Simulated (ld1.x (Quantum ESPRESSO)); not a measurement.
# Pseudopotential generation for O: TM, LDA (PW92)

Do these settings give a usable potential? It is generated, then checked for transferability, scattering, ghosts and hardness.

Method: ld1.x (Quantum ESPRESSO) 7.5, LDA (PW92), scalar-relativistic.

### Step 1. The atom and the settings

Typed settings, in words:

| Property | Result |
| --- | --- |
| element | oxygen (O, Z = 8) |
| type | norm-conserving Troullier–Martins (Kleinman–Bylander form) |
| frozen core | [He] |
| valence charge | 6 |
| reference configuration | 2s2 2p4 |
| partial waves | 2s (bound): rc 0.95 bohr; 2p (bound): rc 2.00 bohr; 3d channel at 0.45 Ry: rc 2.00 bohr |
| local potential | all-electron potential smoothed inside 1.65 bohr (lloc = -1) |
| core correction | not asked for |

The outer shells as boxes (Hund's rule for the drawing; the calculation is spin-unpolarised):

```
[He] core
2s [↑↓]
2p [↑↓][↑ ][↑ ]
```

The nodes and maxima of the atom's own shells, from an earlier all-electron run, set the scale for the radii.

All-electron outer shells of the reference configuration (LDA (PW92), scalar-relativistic, ld1.x):

| shell | level (eV) | outermost node (bohr) | outermost maximum (bohr) |
| --- | --- | --- | --- |
| 1s | -510.87 | – | 0.13 |
| 2s | -23.75 | 0.28 | 0.88 |
| 2p | -9.20 | – | 0.82 |

### Step 2. The generation run

Contents of O.in:

```
 &input
   title='O', zed=8., rel=1, dft='PW', iswitch=3,
   config='[He] 2s2 2p4 3d-2',
   nld=3, rlderiv=2.20, eminld=-4.0, emaxld=5.0, deld=0.02
 /
 &inputp
   pseudotype=2, tm=.true., lloc=-1, rcloc=1.65,
   nlcc=.false.,
   file_pseudopw='O.UPF', file_wfcaegen='ae.wfc', file_wfcncgen='nc.wfc', file_beta='beta', file_chi='chi'
 /
3
2S  1  0   2.00   0.00  0.95  0.95  0.0
2P  2  1   4.00   0.00  2.00  2.00  0.0
3D  3  2  -2.00   0.45  2.00  2.00  0.0
 &test
   configts(1)='2s2 2p4'
 /
```

Launch:

```
$ ld1.x < O.in > O.out
```

Output in O.out (without the banner and most projector matrices):

```text
     Program LD1 v.7.5
     --------------------------- All-electron run ----------------------------

     O
     scalar relativistic calculation

     atomic number is  8.00
     dft =PW   lsd =0 sic =0 latt =0  beta=0.20 tr2=1.0E-14
     Exchange-correlation= PW
                           (   1   4   0   0   0   0   0)
     mesh =1095 r(mesh) =  99.04343 a.u. xmin = -7.00 dx = 0.01250
     1 Ry =  13.60569312 eV, c = 137.03599908

     n l     nl                  e(Ry)          e(Ha)          e(eV)
     1 0     1S 1( 2.00)       -37.5480       -18.7740      -510.8670
     2 0     2S 1( 2.00)        -1.7458        -0.8729       -23.7535
     2 1     2P 1( 4.00)        -0.6760        -0.3380        -9.1976

     final scf error:  1.3E-15 reached in  28 iterations

     Etot =    -149.052510 Ry,     -74.526255 Ha,   -2027.962713 eV

     Ekin =     148.546932 Ry,      74.273466 Ha,    2021.083973 eV
     Encl =    -354.760019 Ry,    -177.380009 Ha,   -4826.755947 eV
     Eh   =      72.705171 Ry,      36.352585 Ha,     989.204239 eV
     Exc  =     -15.544594 Ry,      -7.772297 Ha,    -211.494978 eV

     normalization and overlap integrals

     s(1S/1S) =  1.000000  <r> =   0.2007  <r2> =    0.0544  r(max) =   0.1298
     s(2S/2S) =  1.000000  <r> =   1.1472  <r2> =    1.6041  r(max) =   0.8786
     s(2P/2P) =  1.000000  <r> =   1.2642  <r2> =    2.1308  r(max) =   0.8151

     ------------------------ End of All-electron run ------------------------

     --------------------- Generating NC pseudopotential ---------------------

      Generating local potential from pseudized AE potential:
      Matching radius rcloc =   1.6500

      Local pseudo, rcloc= 1.641 Estimated cut-off energy=     9.12 Ry

      Wfc   2S  rcut= 0.947  Using Troullier-Martins method

      Wfc   2P  rcut= 2.005  Using Troullier-Martins method

      Wfc   3D  rcut= 2.005  Using Troullier-Martins method

     ------------------- End of pseudopotential generation -------------------

     [... the all-electron block is printed once more ...]


     Computing logarithmic derivative in   2.20192
     Computing logarithmic derivative in   2.20192
     Computing the partial wave expansion
     R is outside the sphere for l=    0 j= 0.00
     R is outside the sphere for l=    1 j= 0.00
     R is outside the sphere for l=    2 j= 0.00

     ---------------------- Testing the pseudopotential ----------------------

     O
     scalar relativistic calculation

     atomic number is  8.00   valence charge is  6.00
     dft =PW   lsd =0 sic =0 latt =0  beta=0.20 tr2=1.0E-14
     mesh =1095 r(mesh) =  99.04343 xmin = -7.00 dx = 0.01250

     n l     nl             e AE (Ry)        e PS (Ry)    De AE-PS (Ry)
     1 0     2S   1( 2.00)       -1.74585       -1.74588        0.00003
     2 1     2P   1( 4.00)       -0.67601       -0.67601        0.00000

     eps = 7.3E-15  iter =  5

     Etot =    -149.052510 Ry,     -74.526255 Ha,   -2027.962713 eV
     Etotps =   -30.723938 Ry,     -15.361969 Ha,    -418.020478 eV

     Ekin =      18.738559 Ry,       9.369279 Ha,     254.951082 eV
     Encl =     -61.454820 Ry,     -30.727410 Ha,    -836.135428 eV
     Ehrt =      26.442757 Ry,      13.221378 Ha,     359.772036 eV
     Ecxc =      -6.167092 Ry,      -3.083546 Ha,     -83.907562 eV
     Epseu=      -8.283342 Ry,      -4.141671 Ha,    -112.700605 eV

     ---------------------- End of pseudopotential test ----------------------
```

It took 1 s on 1 thread of Neoverse-V1, shared host. This counts the later configuration tests of the new file too.

All-electron and pseudo partial waves u(r) = r·R(r), from the program's wave files:

```csv
r (bohr),2s AE,2s PS
0.100,-0.4223,0.1069
0.200,-0.2485,0.2208
0.300,0.0761,0.3481
0.400,0.3870,0.4917
0.500,0.6308,0.6449
0.600,0.7992,0.7876
0.700,0.9007,0.8934
0.800,0.9487,0.9475
0.900,0.9568,0.9568
1.000,0.9367,0.9367
1.100,0.8978,0.8978
1.200,0.8471,0.8471
1.300,0.7897,0.7897
1.400,0.7295,0.7295
1.500,0.6689,0.6689
1.600,0.6098,0.6098
1.700,0.5532,0.5532
1.800,0.4999,0.4999
1.900,0.4503,0.4503
2.000,0.4044,0.4044
2.100,0.3623,0.3623
2.200,0.3239,0.3239
2.300,0.2891,0.2891
2.400,0.2576,0.2576
2.500,0.2292,0.2292
2.600,0.2037,0.2037
```

### Step 3. Testing the new file in other configurations

Contents of O.test.in:

```
 &input
   title='O', zed=8., rel=1, dft='PW', iswitch=2,
   config='[He] 2s2 2p4 3d-2'
 /
 &test
   file_pseudo='O.UPF', nconf=10,
   configts(1)='2s2 2p4',
   configts(2)='2s2 2p3',
   configts(3)='2s2 2p2',
   configts(4)='2s2 2p1',
   configts(5)='2s1 2p5',
   configts(6)='2s0 2p6',
   configts(7)='2s1 2p4',
   configts(8)='2s2 2p0',
   configts(9)='2s2 2p4', lsdts(9)=1,
   configts(10)='2s2 2p3', lsdts(10)=1
 /
```

Launch:

```
$ ld1.x < O.test.in > O.test.out
```

O.test.out, the pseudopotential blocks, each with the warnings that came before it:

```text
     ---------------------- Testing the pseudopotential ----------------------

     O
     scalar relativistic calculation

     atomic number is  8.00   valence charge is  6.00
     dft =PW   lsd =0 sic =0 latt =0  beta=0.20 tr2=1.0E-14
     mesh =1095 r(mesh) =  99.04343 xmin = -7.00 dx = 0.01250

     n l     nl             e AE (Ry)        e PS (Ry)    De AE-PS (Ry)
     1 0     2S   1( 2.00)       -1.74585       -1.74588        0.00003
     2 1     2P   1( 4.00)       -0.67601       -0.67601        0.00000

     eps = 4.8E-16  iter =  4

     Etot =    -149.052510 Ry,     -74.526255 Ha,   -2027.962713 eV
     Etotps =   -30.723938 Ry,     -15.361969 Ha,    -418.020478 eV

     Ekin =      18.738559 Ry,       9.369279 Ha,     254.951079 eV
     Encl =     -61.454820 Ry,     -30.727410 Ha,    -836.135424 eV
     Ehrt =      26.442757 Ry,      13.221378 Ha,     359.772033 eV
     Ecxc =      -6.167092 Ry,      -3.083546 Ha,     -83.907562 eV
     Epseu=      -8.283342 Ry,      -4.141671 Ha,    -112.700604 eV

     ---------------------- End of pseudopotential test ----------------------

     ---------------------- Testing the pseudopotential ----------------------

     O
     [...]
     n l     nl             e AE (Ry)        e PS (Ry)    De AE-PS (Ry)
     1 0     2S   1( 2.00)       -2.89585       -2.89541       -0.00045
     2 1     2P   1( 3.00)       -1.80734       -1.79034       -0.01700  !

     eps = 2.0E-16  iter = 12

     Etot =    -147.833561 Ry,     -73.916780 Ha,   -2011.378058 eV
     Etotps =   -29.510763 Ry,     -14.755381 Ha,    -401.514382 eV
     dEtot_ae =       1.218950 Ry
     dEtot_ps =       1.213176 Ry,   Delta E=       0.005774 Ry

     [...]
     ---------------------- End of pseudopotential test ----------------------

     ---------------------- Testing the pseudopotential ----------------------

     O
     [...]
     n l     nl             e AE (Ry)        e PS (Ry)    De AE-PS (Ry)
     1 0     2S   1( 2.00)       -4.26460       -4.23991       -0.02469  !
     2 1     2P   1( 2.00)       -3.18663       -3.10562       -0.08101  !

     eps = 9.9E-16  iter =  7

     Etot =    -145.355710 Ry,     -72.677855 Ha,   -1977.665183 eV
     Etotps =   -27.076686 Ry,     -13.538343 Ha,    -368.397074 eV
     dEtot_ae =       3.696800 Ry
     dEtot_ps =       3.647253 Ry,   Delta E=       0.049547 Ry

     [...]
     ---------------------- End of pseudopotential test ----------------------

     Warning: n=2, l=1 expected 0 nodes, found 1
     ---------------------- Testing the pseudopotential ----------------------

     O
     [...]
     n l     nl             e AE (Ry)        e PS (Ry)    De AE-PS (Ry)
     1 0     2S   1( 2.00)       -5.81439       -5.72431       -0.09008  !
     2 1     2P   1( 1.00)       -4.78075       -4.56070       -0.22005  !

     eps = 1.6E-16  iter =  7

     Etot =    -141.388937 Ry,     -70.694469 Ha,   -1923.694490 eV
     Etotps =   -23.253021 Ry,     -11.626510 Ha,    -316.373462 eV
     dEtot_ae =       7.663573 Ry
     dEtot_ps =       7.470918 Ry,   Delta E=       0.192655 Ry

     [...]
     ---------------------- End of pseudopotential test ----------------------

     ---------------------- Testing the pseudopotential ----------------------

     O
     [...]
     n l     nl             e AE (Ry)        e PS (Ry)    De AE-PS (Ry)
     1 0     2S   1( 1.00)       -1.77955       -1.78699        0.00745  !
     2 1     2P   1( 5.00)       -0.70534       -0.71337        0.00803  !

     eps = 9.2E-15  iter = 13

     Etot =    -147.980489 Ry,     -73.990245 Ha,   -2013.377122 eV
     Etotps =   -29.652153 Ry,     -14.826077 Ha,    -403.438096 eV
     dEtot_ae =       1.072021 Ry
     dEtot_ps =       1.071785 Ry,   Delta E=       0.000236 Ry

     [...]
     ---------------------- End of pseudopotential test ----------------------

     ---------------------- Testing the pseudopotential ----------------------

     O
     [...]
     n l     nl             e AE (Ry)        e PS (Ry)    De AE-PS (Ry)
     1 0     2S   1( 0.00)       -1.81156       -1.82497        0.01342  !
     2 1     2P   1( 6.00)       -0.73300       -0.74815        0.01515  !

     eps = 5.5E-15  iter = 10

     Etot =    -146.904108 Ry,     -73.452054 Ha,   -1998.732216 eV
     Etotps =   -28.576873 Ry,     -14.288436 Ha,    -388.808162 eV
     dEtot_ae =       2.148402 Ry
     dEtot_ps =       2.147066 Ry,   Delta E=       0.001336 Ry

     [...]
     ---------------------- End of pseudopotential test ----------------------

     ---------------------- Testing the pseudopotential ----------------------

     O
     [...]
     n l     nl             e AE (Ry)        e PS (Ry)    De AE-PS (Ry)
     1 0     2S   1( 1.00)       -2.90617       -2.92835        0.02218  !
     2 1     2P   1( 4.00)       -1.81336       -1.82136        0.00799  !

     eps = 2.0E-17  iter =  9

     Etot =    -146.742899 Ry,     -73.371449 Ha,   -1996.538851 eV
     Etotps =   -28.404713 Ry,     -14.202357 Ha,    -386.465815 eV
     dEtot_ae =       2.309611 Ry
     dEtot_ps =       2.319225 Ry,   Delta E=      -0.009614 Ry

     [...]
     ---------------------- End of pseudopotential test ----------------------

     ---------------------- Testing the pseudopotential ----------------------

     O
     [...]
     n l     nl             e AE (Ry)        e PS (Ry)    De AE-PS (Ry)
     1 0     2S   1( 2.00)       -7.51614       -7.30452       -0.21163  !
     2 1     2P   1( 0.00)       -6.56122       -6.10319       -0.45803  !

     eps = 6.8E-15  iter = 13

     Etot =    -135.732168 Ry,     -67.866084 Ha,   -1846.730222 eV
     Etotps =   -17.925969 Ry,      -8.962984 Ha,    -243.895229 eV
     dEtot_ae =      13.320342 Ry
     dEtot_ps =      12.797970 Ry,   Delta E=       0.522373 Ry

     [...]
     ---------------------- End of pseudopotential test ----------------------

     ---------------------- Testing the pseudopotential ----------------------

     O
     [...]
     n l     nl             e AE (Ry)        e PS (Ry)    De AE-PS (Ry)
     1 0     2S   1( 1.00)       -1.83396       -1.84112        0.00716  !
     2 1     2P   1( 3.00)       -0.76115       -0.76380        0.00265
     1 0     2S   2( 1.00)       -1.60666       -1.59860       -0.00806  !
     2 1     2P   2( 1.00)       -0.54438       -0.54303       -0.00135

     eps = 8.1E-15  iter = 18

     Etot =    -149.160770 Ry,     -74.580385 Ha,   -2029.435664 eV
     Etotps =   -30.833976 Ry,     -15.416988 Ha,    -419.517617 eV
     dEtot_ae =      -0.108260 Ry
     dEtot_ps =      -0.110038 Ry,   Delta E=       0.001778 Ry

     [...]
     ---------------------- End of pseudopotential test ----------------------

     ---------------------- Testing the pseudopotential ----------------------

     O
     [...]
     n l     nl             e AE (Ry)        e PS (Ry)    De AE-PS (Ry)
     1 0     2S   1( 1.00)       -3.02861       -3.04233        0.01373  !
     2 1     2P   1( 3.00)       -1.94261       -1.93189       -0.01072  !
     1 0     2S   2( 1.00)       -2.61864       -2.60282       -0.01582  !
     2 1     2P   2( 0.00)       -1.52891       -1.51302       -0.01589  !

     eps = 1.1E-15  iter =  9

     Etot =    -148.139850 Ry,     -74.069925 Ha,   -2015.545345 eV
     Etotps =   -29.819250 Ry,     -14.909625 Ha,    -405.711570 eV
     dEtot_ae =       0.912660 Ry
     dEtot_ps =       0.904688 Ry,   Delta E=       0.007972 Ry

     [...]
     ---------------------- End of pseudopotential test ----------------------
```

The tests as a table, with energies relative to 2s2 2p4. Spin-polarised rows fill open shells by Hund's rule and count from the unpolarised reference. A star marks tests that logged a warning.

```csv
valence configuration,charge,ΔE all-electron (eV),error AE − PS (meV)
2s2 2p3,+1,16.585,+79
2s2 2p2,+2,50.298,+674
2s2 2p1 *,+3,104.268,+2621
2s1 2p5,0,14.586,+3.2
2s0 2p6,0,29.230,+18
2s1 2p4,+1,31.424,-131
2s2 2p0,+4,181.232,+7107
2s2 2p4 (spin-polarised),0,-1.473,+24
2s2 2p3 (spin-polarised),+1,12.417,+108
```

### Step 4. Scattering by logarithmic derivatives

Taken from the files of the generation run. The phase is arctan(r·u′/u) with u = r·R, unwrapped, with energies in Ry. A pole is an energy at which the radial function vanishes at the test radius. The pseudo phase is shifted by a multiple of π to meet the all-electron one at the reference energy. Levels narrower than the energy grid can be missing from the poles. The last column is the largest difference on the grid between −1 and +1 Ry.

| channel | radius (bohr) | reference (Ry) | poles AE | poles PS | window around the reference with phases within 0.05 rad (Ry) | largest difference near zero (rad) |
| --- | --- | --- | --- | --- | --- | --- |
| s | 2.20 | -1.75 | -1.45 | -1.45, 4.05 | below 0.7 | 0.066 |
| p | 2.20 | -0.68 | -0.30 | -0.30 | below 1.3 | 0.020 |
| d | 2.20 | 0.45 | 4.54 | 4.60 | the whole range | 0.000 |

Phases (rad) along the scan:

```csv
E (Ry),s AE,s PS,d AE,d PS
-4.00,1.309,1.309,1.365,1.365
-3.52,1.280,1.279,1.355,1.355
-3.04,1.232,1.230,1.342,1.342
-2.56,1.128,1.126,1.328,1.328
-2.08,0.602,0.597,1.310,1.310
-1.60,-1.447,-1.447,1.288,1.288
-1.12,-1.702,-1.704,1.260,1.260
-0.64,-1.799,-1.805,1.222,1.222
-0.16,-1.877,-1.889,1.170,1.170
0.32,-1.968,-1.994,1.089,1.089
0.80,-2.099,-2.166,0.953,0.953
1.28,-2.334,-2.534,0.683,0.683
1.76,-2.817,-3.352,0.087,0.089
2.24,-3.570,-4.087,-0.702,-0.698
2.72,-4.087,-4.402,-1.134,-1.130
3.20,-4.336,-4.556,-1.336,-1.332
3.68,-4.468,-4.653,-1.449,-1.445
4.16,-4.550,-4.729,-1.524,-1.519
4.64,-4.607,-4.804,-1.581,-1.575
```

### Step 5. Plane-wave convergence, by spherical Bessel functions

This step uses the generator's waves and projectors in a separate script. Basis: spherical Bessel functions vanishing at 20 bohr, q² up to the cutoff; potential fixed at the reference.

All-electron valence levels (Ry): 2s -1.7458, 2p -0.6760. The lowest levels of each channel (Ry) by cutoff; the last column sums, over occupied levels, occupation times the distance from the level at 400 Ry. A positive value at high cutoff is not a bound level.

```csv
cutoff (Ry),s #1,p #1,d #1,f #1,Σ f·Δε (mRy)
8,-1.6444,-0.0930,0.0797,0.1208,2534.7
21,-1.6844,-0.5476,0.0797,0.1208,636.7
40,-1.7190,-0.6751,0.0797,0.1208,57.2
70,-1.7424,-0.6759,0.0797,0.1208,7.3
110,-1.7434,-0.6760,0.0797,0.1208,4.9
160,-1.7456,-0.6760,0.0797,0.1208,0.5
200,-1.7457,-0.6760,0.0797,0.1208,0.2
400,-1.7459,-0.6760,0.0797,0.1208,0.0
```

The sum stays within 10 mRy from 70 Ry and within 1 mRy from 160 Ry. The sum leaves out empty levels, which can need more. Ghost test: no level below the all-electron spectrum of its channel (s, p, d, f tested).

### Step 6. Results

```
                                                quantity                   value
               cutoffs for 10 and 1 mRy, occupied levels        70 Ry and 160 Ry
                                            bound ghosts              none found
         largest test error (AE − PS), unpolarised tests  +7107 meV, for 2s2 2p0
largest phase difference near zero energy, channels read               0.066 rad
```

**Reading.** By total energies transferability is poor: the largest error is 7107 meV on 181.2 eV, for 2s2 2p0. That test lies far up in energy; among those under 40 eV, nearer to bonding, the largest error is 131 meV. It counts as of middling hardness, with 70 Ry needed at the looser tolerance. The slowest occupied level is 2s: taken alone it needs 140 Ry to come within 1 mRy, against 40 Ry for 2p. It is free of bound ghosts as far as tested. Near zero energy the largest phase difference among the channels read is 0.07 rad, in the s channel. These are tests on the free atom; a crystal test is still owed.
